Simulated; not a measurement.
# Sn2Ru: one candidate structure, part 2 of 3

Aim: relax Sn2Ru from this start, rutile type (P4_2/mnm, No. 136), and see where it ends.

DFT r2SCAN, scalar-relativistic, plane waves, PAW. The steps go on from the part before.

### 3 Coarse relaxation

input.yaml

```yaml
crystal:
  lattice:
    - [5.7101074033, 0.0, 0.0]
    - [0.0, 5.7101074033, 0.0]
    - [0.0, 0.0, 3.677885896]
  atoms:
    - { symbol: Sn, position: [0.306, 0.306, 0.0] }
    - { symbol: Sn, position: [0.194, 0.806, 0.5] }
    - { symbol: Sn, position: [0.694, 0.694, 0.0] }
    - { symbol: Sn, position: [0.806, 0.194, 0.5] }
    - { symbol: Ru, position: [0.0, 0.0, 0.0] }
    - { symbol: Ru, position: [0.5, 0.5, 0.5] }
basis:
  ecutwfc: 500
kpoints:
  mp_grid: { grid: [4, 4, 6] }
hamiltonian:
  xc: r2scan
scf:
  occupations: { method: gaussian, width: 0.1 }
  lower_state_search: "off"
output:
  forces: true
  stress: true
  eigenvalues: true
relax:
  adjacent_minimum: "off"
  f_tol: 0.04
  max_steps: 70
  cell: { stress_tol: 0.4 }
```

Launch:

```console
$ dft run input.yaml --threads 1 --pin off --max-ram 2560MiB --backend cpu --events-out ev --progress --plain --runs-dir out
```

Standard output:

```text
Warning: RAYON_NUM_THREADS=1 ignored (pool sized by the plan → 1); use --threads N
Engine: dft, x86_64-unknown-linux-gnu
Pseudopotentials: kind: paw
Pseudopotential: Sn, paw, valence charge 14, recommended cutoff 500 eV (meta_gga), Sn.paw
Pseudopotential: Ru, paw, valence charge 16, recommended cutoff 500 eV (meta_gga), Ru.paw
Functional definition: r2SCAN
  parameter k0 = 0.174
  parameter k1 = 0.065
  parameter a1 = 4.9479
  exchange = r2scan_x(k0 = k0, k1 = k1, a1 = a1)
  correlation = r2scan_c
Crystal: 6 atoms, lattice volume = 119.919 Å³
Basis set: ecut = 500 eV, 3041 PW (Γ), exchange–correlation on 180×180×108 points (64 copies of the dense FFT grid, shifted against one another)
Bands: 53, of which v1, the nominal top of the filled ones, is band 44 counted from 1 (43 counted from 0)
Symmetry: 16 space group operations
Space group: P42/mnm (ITA 136), of the structure as read, at distance tolerance 4.9e-5 Å
k-points: 24 of 96
Non-local potential: Sn, projectors of the file, l = 0: 2, l = 1: 2, l = 2: 2, l = 3: 2
Non-local potential: Ru, projectors of the file, l = 0: 3, l = 1: 2, l = 2: 2, l = 3: 1
PAW form: soft (Blöchl's): semilocal exchange-correlation on the pseudo side does not see the compensation charge
PAW frozen core: Sn, regenerated for the run's functional (the file was generated under x = pbe(κ = 0.804, μ = 0.2195149727645171), c = pbe(β = 0.06672455060314922))
PAW frozen core: Ru, regenerated for the run's functional (the file was generated under x = pbe(κ = 0.804, μ = 0.2195149727645171), c = pbe(β = 0.06672455060314922))
PAW one-centre angular grid: Sn, 590 points (default); XC on 249 of its mesh's 2787 points in the sphere
PAW one-centre angular grid: Ru, 590 points (default); XC on 160 Gauss nodes
Initial density: superposition of atomic densities (neutral atoms: chi_scale 0, normalization atom), corrected by the library's trained network
Initial wavefunctions: pseudopotential atomic-orbital guess
Functional: x = r2scan, c = r2scan; τ floored in thin density (d = 2e-4 eV/Å³)
SCF iter   1: F=-35932.925324 eV  HF=-35932.894993 eV  |F-HF|=3.03e-2  |Δ(HF+E_count)|=         —  Δρ=8.58e-3  dr2=6.18e-2  dr2_τ=7.52e-2  ethr=1.77e-3  ⟨swp⟩=6.8  Hψ=5061  notcnv=0  defer=17
preconditioner: auto → Resta (q_TF=auto, 2.591 Å⁻¹)  ε∞=3.6  [insulator: Δε(μ)=0.238 eV  Ē_g=17.726 eV  σ=0.100 eV  W_gap=0.77  n_scr=38 (ndim 8)  ℏωp=28.8 eV  f_vac=0.000  D(μ)=0.89/eV (n_scr^D=4)  ε∞_Penn≈3.6]
SCF iter   2: F=-35932.949319 eV  HF=-35932.947717 eV  |F-HF|=1.60e-3  |Δ(HF+E_count)|=   5.27e-2  Δρ=4.84e-3  dr2=1.22e-2  dr2_τ=1.55e-3  ethr=7.02e-5  ⟨swp⟩=2.0  Hψ=2753  notcnv=0  defer=56
SCF iter   3: F=-35932.948704 eV  HF=-35932.951091 eV  |F-HF|=2.39e-3  |Δ(HF+E_count)|=   3.37e-3  Δρ=1.94e-3  dr2=5.36e-3  dr2_τ=4.87e-4  ethr=1.38e-5  ⟨swp⟩=2.0  Hψ=2369  notcnv=0  defer=56
SCF iter   4: F=-35932.951397 eV  HF=-35932.951437 eV  |F-HF|=4.06e-5  |Δ(HF+E_count)|=   3.46e-4  Δρ=4.65e-4  dr2=2.38e-4  dr2_τ=1.59e-5  ethr=6.09e-6  ⟨swp⟩=2.0  Hψ=2366  notcnv=0  defer=56
SCF iter   5: F=-35932.951490 eV  HF=-35932.951490 eV  |F-HF|=7.61e-8  |Δ(HF+E_count)|=   5.22e-5  Δρ=1.47e-4  dr2=2.70e-5  dr2_τ=1.59e-6  ethr=2.70e-7  ⟨swp⟩=2.0  Hψ=1693  notcnv=0  defer=56
SCF iter   6: F=-35932.951496 eV  HF=-35932.951495 eV  |F-HF|=7.28e-7  |Δ(HF+E_count)|=   5.37e-6  Δρ=2.79e-5  dr2=8.93e-7  dr2_τ=3.32e-8  ethr=3.07e-8  ⟨swp⟩=2.0  Hψ=1601  notcnv=0  defer=56
SCF iter   7: F=-35932.951496 eV  HF=-35932.951496 eV  |F-HF|=2.73e-9  |Δ(HF+E_count)|=   8.68e-7  Δρ=5.53e-6  dr2=3.24e-8  dr2_τ=2.94e-9  ethr=1.14e-10  ⟨swp⟩=11.5  Hψ=6342  notcnv=0
SCF 1 converged in 7 iterations: F = -35932.951496 eV  dr2 = 3.24e-8
relax step   1: F+E_penalty+E_count = -35932.95149582 eV  Δ(F+E_penalty+E_count) = +0.000e0 eV  max|allowed force component| = 1.559e0 eV/Å  Δτ_max = 0.0000 Å  P = +32.922 GPa  Ω = 119.919 Å³  (7 SCF iters, dr2 threshold 1.00e-7 eV, accepted)
Crystal: 6 atoms, lattice volume = 137.159 Å³
Basis set: ecut = 500 eV, 3433 PW (Γ), exchange–correlation on 180×180×108 points (64 copies of the dense FFT grid, shifted against one another)
Initial density: handed on by an earlier stage of this run
Initial wavefunctions: those handed on with the density
iter 1 solved again at ethr=2.19e-4 eV; its pass at ethr=3.10e-3 eV (dr2=1.93e-1 eV) is discarded
SCF iter   1: F=-35935.086943 eV  HF=-35933.206497 eV  |F-HF|=1.88e0  |Δ(HF+E_count)|=         —  Δρ=8.12e-3  dr2=1.97e-1  dr2_τ=1.54e0  ethr=2.19e-4  ⟨swp⟩=2.0  Hψ=7426  notcnv=0
preconditioner: auto → LDOS  [insulator: Δε(μ)=0.138 eV  Ē_g=16.987 eV  σ=0.100 eV  W_gap=0.57  n_scr=38 (ndim 8)  ℏωp=26.9 eV  f_vac=0.015  D(μ)=2.63/eV (n_scr^D=10)  ε∞_Penn≈3.5  β→1.0]
SCF iter   2: F=-35935.194438 eV  HF=-35935.294657 eV  |F-HF|=1.00e-1  |Δ(HF+E_count)|=    2.09e0  Δρ=8.86e-3  dr2=1.32e-1  dr2_τ=2.57e-3  ethr=2.19e-4  ⟨swp⟩=3.0  Hψ=2949  notcnv=0
preconditioner: auto → Resta (q_TF=auto, 2.534 Å⁻¹)  ε∞=3.5  [insulator: Δε(μ)=0.102 eV  Ē_g=17.000 eV  σ=0.100 eV  W_gap=0.53  n_scr=38 (ndim 8)  ℏωp=26.9 eV  f_vac=0.000  D(μ)=2.71/eV (n_scr^D=10)  ε∞_Penn≈3.5  β→0.5]
SCF iter   3: F=-35935.244492 eV  HF=-35935.253196 eV  |F-HF|=8.70e-3  |Δ(HF+E_count)|=   4.15e-2  Δρ=3.02e-3  dr2=1.79e-2  dr2_τ=1.93e-3  ethr=1.50e-4  ⟨swp⟩=2.2  Hψ=2458  notcnv=0  defer=39
SCF iter   4: F=-35935.247289 eV  HF=-35935.252806 eV  |F-HF|=5.52e-3  |Δ(HF+E_count)|=   3.90e-4  Δρ=2.45e-3  dr2=1.02e-2  dr2_τ=6.46e-4  ethr=2.03e-5  ⟨swp⟩=2.1  Hψ=1790  notcnv=0  defer=39
SCF iter   5: F=-35935.249909 eV  HF=-35935.253494 eV  |F-HF|=3.59e-3  |Δ(HF+E_count)|=   6.88e-4  Δρ=1.58e-3  dr2=4.43e-3  dr2_τ=4.35e-4  ethr=1.16e-5  ⟨swp⟩=2.0  Hψ=2287  notcnv=0  defer=39
SCF iter   6: F=-35935.251338 eV  HF=-35935.253257 eV  |F-HF|=1.92e-3  |Δ(HF+E_count)|=   2.37e-4  Δρ=1.13e-3  dr2=2.32e-3  dr2_τ=4.49e-5  ethr=5.04e-6  ⟨swp⟩=1.0  Hψ=1346  notcnv=0  defer=39
SCF iter   7: F=-35935.252584 eV  HF=-35935.252976 eV  |F-HF|=3.92e-4  |Δ(HF+E_count)|=   2.81e-4  Δρ=5.15e-4  dr2=4.72e-4  dr2_τ=1.21e-5  ethr=2.64e-6  ⟨swp⟩=1.4  Hψ=1351  notcnv=0  defer=39
SCF iter   8: F=-35935.252896 eV  HF=-35935.252906 eV  |F-HF|=1.09e-5  |Δ(HF+E_count)|=   6.95e-5  Δρ=9.38e-5  dr2=1.47e-5  dr2_τ=2.51e-7  ethr=5.36e-7  ⟨swp⟩=2.0  Hψ=1487  notcnv=0  defer=39
SCF iter   9: F=-35935.252904 eV  HF=-35935.252904 eV  |F-HF|=6.54e-7  |Δ(HF+E_count)|=   2.30e-6  Δρ=2.20e-5  dr2=8.28e-7  dr2_τ=5.08e-8  ethr=1.67e-8  ⟨swp⟩=2.0  Hψ=2191  notcnv=0  defer=39
SCF iter  10: F=-35935.252904 eV  HF=-35935.252904 eV  |F-HF|=1.70e-9  |Δ(HF+E_count)|=   1.07e-7  Δρ=1.35e-6  dr2=3.61e-9  dr2_τ=1.54e-10  ethr=6.82e-10  ⟨swp⟩=10.2  Hψ=4924  notcnv=0
SCF 2 converged in 10 iterations: F = -35935.252904 eV  dr2 = 3.61e-9
relax step   2: F+E_penalty+E_count = -35935.25290405 eV  Δ(F+E_penalty+E_count) = -2.301e0 eV  max|allowed force component| = 1.672e-1 eV/Å  Δτ_max = 0.0649 Å  P = +7.456 GPa  Ω = 137.159 Å³  energy of the carried Pulay correction = -4.390e-3 eV  (10 SCF iters, dr2 threshold 6.00e-7 eV, accepted)
Crystal: 6 atoms, lattice volume = 142.455 Å³
Basis set: ecut = 500 eV, 3617 PW (Γ), exchange–correlation on 180×180×108 points (64 copies of the dense FFT grid, shifted against one another)
iter 1 solved again at ethr=2.47e-4 eV; its pass at ethr=3.10e-3 eV (dr2=2.17e-1 eV) is discarded
SCF iter   1: F=-35935.608323 eV  HF=-35934.914197 eV  |F-HF|=6.94e-1  |Δ(HF+E_count)|=         —  Δρ=1.23e-2  dr2=2.15e-1  dr2_τ=6.98e-1  ethr=2.47e-4  ⟨swp⟩=1.2  Hψ=7579  notcnv=0
preconditioner: auto → LDOS  [metal: Δε(μ)=0.010 eV  Ē_g=16.807 eV  σ=0.100 eV  W_gap=0.06  n_scr=38 (ndim 8)  ℏωp=26.4 eV  f_vac=0.020  D(μ)=5.25/eV (n_scr^D=38)  β→1.0]
SCF iter   2: F=-35935.754437 eV  HF=-35935.806725 eV  |F-HF|=5.23e-2  |Δ(HF+E_count)|=   8.93e-1  Δρ=9.73e-3  dr2=1.17e-1  dr2_τ=1.99e-3  ethr=2.44e-4  ⟨swp⟩=2.9  Hψ=2594  notcnv=0
SCF iter   3: F=-35935.772530 eV  HF=-35935.805429 eV  |F-HF|=3.29e-2  |Δ(HF+E_count)|=   1.30e-3  Δρ=5.18e-3  dr2=4.88e-2  dr2_τ=1.05e-3  ethr=1.33e-4  ⟨swp⟩=2.5  Hψ=2310  notcnv=0
SCF iter   4: F=-35935.769225 eV  HF=-35935.807668 eV  |F-HF|=3.84e-2  |Δ(HF+E_count)|=   2.24e-3  Δρ=6.15e-3  dr2=5.89e-2  dr2_τ=4.09e-3  ethr=5.54e-5  ⟨swp⟩=2.0  Hψ=2584  notcnv=0
SCF iter   5: F=-35935.802023 eV  HF=-35935.804746 eV  |F-HF|=2.72e-3  |Δ(HF+E_count)|=   2.92e-3  Δρ=1.91e-3  dr2=5.14e-3  dr2_τ=1.28e-4  ethr=5.54e-5  ⟨swp⟩=1.1  Hψ=1482  notcnv=0
SCF iter   6: F=-35935.804529 eV  HF=-35935.804735 eV  |F-HF|=2.05e-4  |Δ(HF+E_count)|=   1.15e-5  Δρ=4.58e-4  dr2=3.29e-4  dr2_τ=4.38e-6  ethr=5.84e-6  ⟨swp⟩=1.7  Hψ=1427  notcnv=0
SCF iter   7: F=-35935.804727 eV  HF=-35935.804734 eV  |F-HF|=7.06e-6  |Δ(HF+E_count)|=   8.89e-7  Δρ=6.48e-5  dr2=8.37e-6  dr2_τ=1.59e-6  ethr=3.74e-7  ⟨swp⟩=2.5  Hψ=1967  notcnv=0
SCF iter   8: F=-35935.804731 eV  HF=-35935.804733 eV  |F-HF|=2.21e-6  |Δ(HF+E_count)|=   6.13e-7  Δρ=3.79e-5  dr2=2.76e-6  dr2_τ=9.51e-8  ethr=9.51e-9  ⟨swp⟩=1.8  Hψ=1712  notcnv=0
SCF iter   9: F=-35935.804733 eV  HF=-35935.804733 eV  |F-HF|=3.66e-8  |Δ(HF+E_count)|=   2.72e-7  Δρ=4.50e-6  dr2=4.24e-8  dr2_τ=9.27e-10  ethr=6.82e-10  ⟨swp⟩=7.3  Hψ=5175  notcnv=0
SCF 3 converged in 9 iterations: F = -35935.804733 eV  dr2 = 4.24e-8
relax step   3: F+E_penalty+E_count = -35935.80473291 eV  Δ(F+E_penalty+E_count) = -5.518e-1 eV  max|allowed force component| = 2.214e-2 eV/Å  Δτ_max = 0.0747 Å  P = +2.257 GPa  Ω = 142.455 Å³  energy of the carried Pulay correction = -5.623e-3 eV  (9 SCF iters, dr2 threshold 6.00e-7 eV, accepted)
[... 14 lines left out ...]
relax step   4: F+E_penalty+E_count = -35936.25117426 eV  Δ(F+E_penalty+E_count) = -4.464e-1 eV  max|allowed force component| = 1.161e-1 eV/Å  Δτ_max = 0.0561 Å  P = -0.095 GPa  Ω = 143.867 Å³  energy of the carried Pulay correction = -5.943e-3 eV  (8 SCF iters, dr2 threshold 6.00e-7 eV, accepted)
[... 12 lines left out ...]
relax step   5: F+E_penalty+E_count = -35936.35938016 eV  Δ(F+E_penalty+E_count) = -1.082e-1 eV  max|allowed force component| = 3.079e-1 eV/Å  Δτ_max = 0.0408 Å  P = -0.218 GPa  Ω = 142.587 Å³  energy of the carried Pulay correction = -5.653e-3 eV  (7 SCF iters, dr2 threshold 6.00e-7 eV, accepted)
[... 12 lines left out ...]
relax step   6: F+E_penalty+E_count = -35936.38379661 eV  Δ(F+E_penalty+E_count) = -2.442e-2 eV  max|allowed force component| = 1.364e-2 eV/Å  Δτ_max = 0.0267 Å  P = -0.291 GPa  Ω = 143.098 Å³  energy of the carried Pulay correction = -5.769e-3 eV  (7 SCF iters, dr2 threshold 6.00e-7 eV, accepted)
[... 11 lines left out ...]
relax step   7: F+E_penalty+E_count = -35936.38860810 eV  Δ(F+E_penalty+E_count) = -4.811e-3 eV  max|allowed force component| = 3.119e-3 eV/Å  Δτ_max = 0.0016 Å  P = +0.272 GPa  Ω = 142.448 Å³  energy of the carried Pulay correction = -5.621e-3 eV  (6 SCF iters, dr2 threshold 6.00e-7 eV, accepted)
Basis set: ecut = 500 eV, 3577 PW (Γ), exchange–correlation on 192×192×100 points (64 copies of the dense FFT grid, shifted against one another)
Initial wavefunctions: pseudopotential atomic-orbital guess (no wavefunctions were taken with the density)
iter 1 solved again at ethr=9.22e-8 eV; its pass at ethr=3.10e-3 eV (dr2=8.11e-5 eV) is discarded
SCF iter   1: F=-35936.402371 eV  HF=-35936.399881 eV  |F-HF|=2.49e-3  |Δ(HF+E_count)|=         —  Δρ=7.01e-4  dr2=6.46e-5  dr2_τ=3.91e-4  ethr=9.22e-8  ⟨swp⟩=4.0  Hψ=8719  notcnv=0
preconditioner: auto → LDOS  [metal: Δε(μ)=0.059 eV  Ē_g=16.797 eV  σ=0.100 eV  W_gap=0.31  n_scr=38 (ndim 8)  ℏωp=26.4 eV  f_vac=0.036  D(μ)=0.94/eV (n_scr^D=4)  β→1.0]
SCF iter   2: F=-35936.402385 eV  HF=-35936.402391 eV  |F-HF|=6.38e-6  |Δ(HF+E_count)|=   2.51e-3  Δρ=1.08e-4  dr2=8.12e-6  dr2_τ=1.09e-6  ethr=7.34e-8  ⟨swp⟩=2.0  Hψ=2431  notcnv=0
SCF iter   3: F=-35936.402389 eV  HF=-35936.402389 eV  |F-HF|=3.27e-7  |Δ(HF+E_count)|=   1.99e-6  Δρ=3.22e-5  dr2=1.12e-6  dr2_τ=1.50e-7  ethr=9.23e-9  ⟨swp⟩=2.0  Hψ=2425  notcnv=0
SCF iter   4: F=-35936.402390 eV  HF=-35936.402390 eV  |F-HF|=2.51e-7  |Δ(HF+E_count)|=   1.40e-6  Δρ=1.18e-5  dr2=3.21e-7  dr2_τ=3.81e-8  ethr=1.27e-9  ⟨swp⟩=2.0  Hψ=2282  notcnv=0
SCF iter   5: F=-35936.402390 eV  HF=-35936.402390 eV  |F-HF|=8.29e-10  |Δ(HF+E_count)|=   2.00e-8  Δρ=2.71e-6  dr2=8.76e-9  dr2_τ=2.58e-9  ethr=3.65e-10  ⟨swp⟩=2.0  Hψ=1484  notcnv=0
SCF iter   6: F=-35936.402390 eV  HF=-35936.402390 eV  |F-HF|=9.31e-10  |Δ(HF+E_count)|=   5.56e-9  Δρ=8.08e-7  dr2=3.36e-10  dr2_τ=1.27e-10  ethr=4.36e-12  ⟨swp⟩=6.0  Hψ=4969  notcnv=0
SCF 8 converged in 6 iterations: F = -35936.402390 eV  dr2 = 3.36e-10
relax step   8: F+E_penalty+E_count = -35936.40239031 eV  Δ(F+E_penalty+E_count) = -1.378e-2 eV  max|allowed force component| = 3.124e-3 eV/Å  Δτ_max = 0.0000 Å  P = +0.301 GPa  Ω = 142.448 Å³  stress off target by 3.28e-1 GPa  SCF on the basis re-selected at this cell (its energy is not comparable with the rows above)  (6 SCF iters)
basis re-selected at this cell: Δ(F+E_penalty+E_count) = -1.378e-2 eV, ΔP = +0.029 GPa vs the last step (what re-selecting the basis moved, of the pressure what is left beyond the Pulay correction that the steps carried, after the strain that the cell walked since its last selection, with what the two solves' SCF thresholds leave and, on support functions, any second-order correction that the steps lacked; it is no measure of the basis error at this ecutwfc). The dense FFT grid was sized anew with the basis: this SCF ran on 48×48×25 points, the steps before it on 45×45×27, so part of this shift can come from that change (see relax.cell in the input reference). This SCF's stress stands 3.28e-1 GPa from its target on what of the cell is left free (relax.cell.stress_tol is 4.00e-1 GPa) and its largest allowed force component is 3.12e-3 eV/Å (relax.f_tol is 4.00e-2 eV/Å): within both
SCF converged after 6 iterations
Free energy (F): -35936.402390 eV
Harris-Foulkes:  -35936.402390 eV  (|F-HF|=9.31e-10)
Internal energy: -35936.397687 eV  (E = F + TS)
E sigma→0 (E₀):  -35936.400039 eV
Entropy (-TS):   -0.004703 eV (-0.784 meV/atom)
Fermi energy:    12.454414 eV
--- Per-component energies (eV) ---
  E_band       = -746.991510
  E_kinetic    = 1779.731765
  E_local      = -7953.172699  (includes V_loc(G=0)·N_el)
  E_nonlocal   = 559.134080
  E_hartree    = 3838.648428
  E_xc         = -1866.588713
  E_vxc        = -951.359021  (∫ρ·V_xc dr)
  E_paw        = -23601.999249  (= ΣΔE_a)
  E_vpaw       = -1922.902555  (= ΣTr[D̂ρ^β])
  E_aug_tail   = 0.000206  (compensation charges beyond the density's cutoff)
  E_vtau       = 64.279379  (kinetic-family band-sum trace: ∫τ·v_τ [+ j·A + Jᵃ·Aᵃ] dr)
  E_ewald      = -8694.470873
  E_core_change = 2.319368  (= ΣΔE_core)
  E_smearing   = -0.004703  (= −TS)
  E_closure    = -0.000000  (closes the sum)
  Σ components = -35936.402390   (vs F -35936.402390, Δ=0.00e0)
--- Forces (eV/Å), atoms counted from 1 ---
  atom   1  Sn    -0.00312449    -0.00312449     0.00000000
  atom   2  Sn     0.00312449    -0.00312449     0.00000000
  atom   3  Sn     0.00312449     0.00312449     0.00000000
  atom   4  Sn    -0.00312449     0.00312449     0.00000000
  atom   5  Ru    -0.00000000    -0.00000000     0.00000000
  atom   6  Ru     0.00000000     0.00000000     0.00000000
  max |Σ_I F_I| component: 6.07e-18 eV/Å
--- Stress (GPa, compression-positive) ---
        0.328297      -0.000000       0.000000
       -0.000000       0.328297       0.000000
        0.000000       0.000000       0.245532
  P = ⅓ Tr σ = 0.3007 GPa (3.007 kbar)
--- Band table (eV; the first three rows and the last of 24) ---
  k-point 0: bands = ["-62.1968", "-62.1965", "-31.5261", "-31.5261", "-31.4621", "-31.4621", "-31.4004", "-31.3992", "-9.9387", "-9.9363", "-9.9206", "-9.9206", "-9.8318", "-9.8114", "-9.8105", "-9.8105", "-9.7788", "-9.7525", "-9.7505", "-9.7505", "-9.7454", "-9.7048", "-9.7048", "-9.6881", "-9.6762", "-9.6762", "-9.6740", "-9.6265", "1.5214", "4.3147", "4.3147", "4.8455", "6.8615", "7.2700", "8.5935", "9.9396", "9.9396", "9.9709", "10.0288", "10.3396", "10.3396", "10.3686", "11.2025", "11.2025", "12.5187", "13.5743", "15.3555", "15.9635", "16.1466", "16.1466", "17.8860", "19.8122", "20.1724"]
  k-point 1: bands = ["-62.1958", "-62.1954", "-31.5244", "-31.5244", "-31.4605", "-31.4605", "-31.4187", "-31.4177", "-9.9111", "-9.9070", "-9.8944", "-9.8944", "-9.8460", "-9.8244", "-9.8244", "-9.7995", "-9.7995", "-9.7501", "-9.7501", "-9.7248", "-9.7245", "-9.6939", "-9.6939", "-9.6939", "-9.6916", "-9.6748", "-9.6748", "-9.6524", "1.9522", "4.5690", "4.5690", "5.2240", "7.3010", "7.6477", "8.8639", "9.2386", "9.2386", "9.9051", "10.0775", "10.4264", "10.8604", "10.8604", "11.2495", "11.2495", "12.5527", "13.2328", "14.2921", "15.5942", "16.1843", "16.1843", "17.0846", "17.4357", "17.6452"]
  k-point 2: bands = ["-62.1936", "-62.1934", "-31.5209", "-31.5209", "-31.4574", "-31.4574", "-31.4551", "-31.4545", "-9.8713", "-9.8691", "-9.8618", "-9.8611", "-9.8611", "-9.8497", "-9.8497", "-9.8428", "-9.7722", "-9.7501", "-9.7501", "-9.7251", "-9.7116", "-9.7053", "-9.6951", "-9.6951", "-9.6640", "-9.6579", "-9.6310", "-9.6310", "3.2148", "5.2068", "5.2068", "6.0577", "8.4299", "8.6789", "8.6807", "8.6855", "8.6855", "9.1801", "10.2192", "10.4480", "10.4872", "10.4872", "11.6468", "11.6468", "12.3981", "12.6810", "14.0578", "14.5875", "14.6093", "14.6093", "14.8882", "16.1422", "17.0900"]
  k-point 23: bands = ["-62.1925", "-62.1925", "-31.5191", "-31.5191", "-31.4730", "-31.4730", "-31.4558", "-31.4558", "-9.8881", "-9.8881", "-9.8831", "-9.8831", "-9.8466", "-9.8466", "-9.8375", "-9.8375", "-9.7792", "-9.7792", "-9.7419", "-9.7419", "-9.7224", "-9.7224", "-9.6690", "-9.6690", "-9.6179", "-9.6179", "-9.5966", "-9.5966", "5.4246", "5.4246", "5.7895", "5.7895", "7.6233", "7.6233", "7.9330", "7.9330", "9.8302", "9.8302", "10.1469", "10.1469", "10.2430", "10.2430", "11.1553", "11.1553", "12.8192", "12.8192", "14.9699", "14.9699", "15.0748", "15.0748", "16.5703", "16.5703", "17.2336"]
--- Relaxed structure (7 steps of the walk, 7 accepted, 1 SCFs on fresh bases) ---
  F+E_penalty+E_count = -35936.40239031 eV   max|allowed force component| = 3.124e-3 eV/Å   (the final SCF, on the basis selected at the relaxed cell)
  cell:  # Å, volume = 142.4484 Å³
    - [6.562372987466475, -1.6168156369050718e-33, 0.0]
    - [-1.6168156369050718e-33, 6.562372987466475, 0.0]
    - [0.0, 0.0, 3.307773553676699]
  atoms:
    - { symbol: Sn, position: [0.28021663424555443, 0.28021663424555443, 0.0] }
    - { symbol: Sn, position: [0.2197833657544456, 0.7802166342455544, 0.49999999999999994] }
    - { symbol: Sn, position: [0.7197833657544456, 0.7197833657544456, 0.0] }
    - { symbol: Sn, position: [0.7802166342455544, 0.2197833657544456, 0.49999999999999994] }
    - { symbol: Ru, position: [-5.063312454725078e-19, -1.0126624909449978e-19, 0.0] }
    - { symbol: Ru, position: [0.5, 0.5, 0.49999999999999994] }
```

It took 6.7 min on 1 thread of an x86-64 CPU, shared host; peak memory 0.77 GiB.

Relaxation path:

| step | energy from step 1 (eV/cell) | largest force component (eV/Å) | pressure (GPa) | volume (Å³) |
| --- | --- | --- | --- | --- |
| 1 | 0.0000 | 1.5592 | 32.92 | 119.92 |
| 2 | -2.3014 | 0.1672 | 7.46 | 137.16 |
| 3 | -2.8532 | 0.0221 | 2.26 | 142.46 |
| 4 | -3.2997 | 0.1161 | -0.10 | 143.87 |
| 5 | -3.4079 | 0.3079 | -0.22 | 142.59 |
| 6 | -3.4323 | 0.0136 | -0.29 | 143.10 |
| 7 | -3.4371 | 0.0031 | 0.27 | 142.45 |
| 8 | -3.4509 | 0.0031 | 0.30 | 142.45 |

Step 1 is the start. Step 8 repeats the geometry before it on a plane-wave basis chosen anew for that cell, so its energy need not be comparable with the rows above.

|  | before | after | change |
| --- | --- | --- | --- |
| a (Å) | 5.710 | 6.562 | +14.9 % |
| b (Å) | 5.710 | 6.562 | +14.9 % |
| c (Å) | 3.678 | 3.308 | -10.1 % |
| volume (Å³/atom) | 19.99 | 23.74 | +18.8 % |
| shortest distance (Å) | 2.416 | 2.601 | +7.6 % |
| space group (0.01 Å) | P4_2/mnm | P4_2/mnm | same |

The run keeps the 16 symmetry operations of the start, so it could not have lowered the symmetry.

(Part 2 of 3 ends here.)
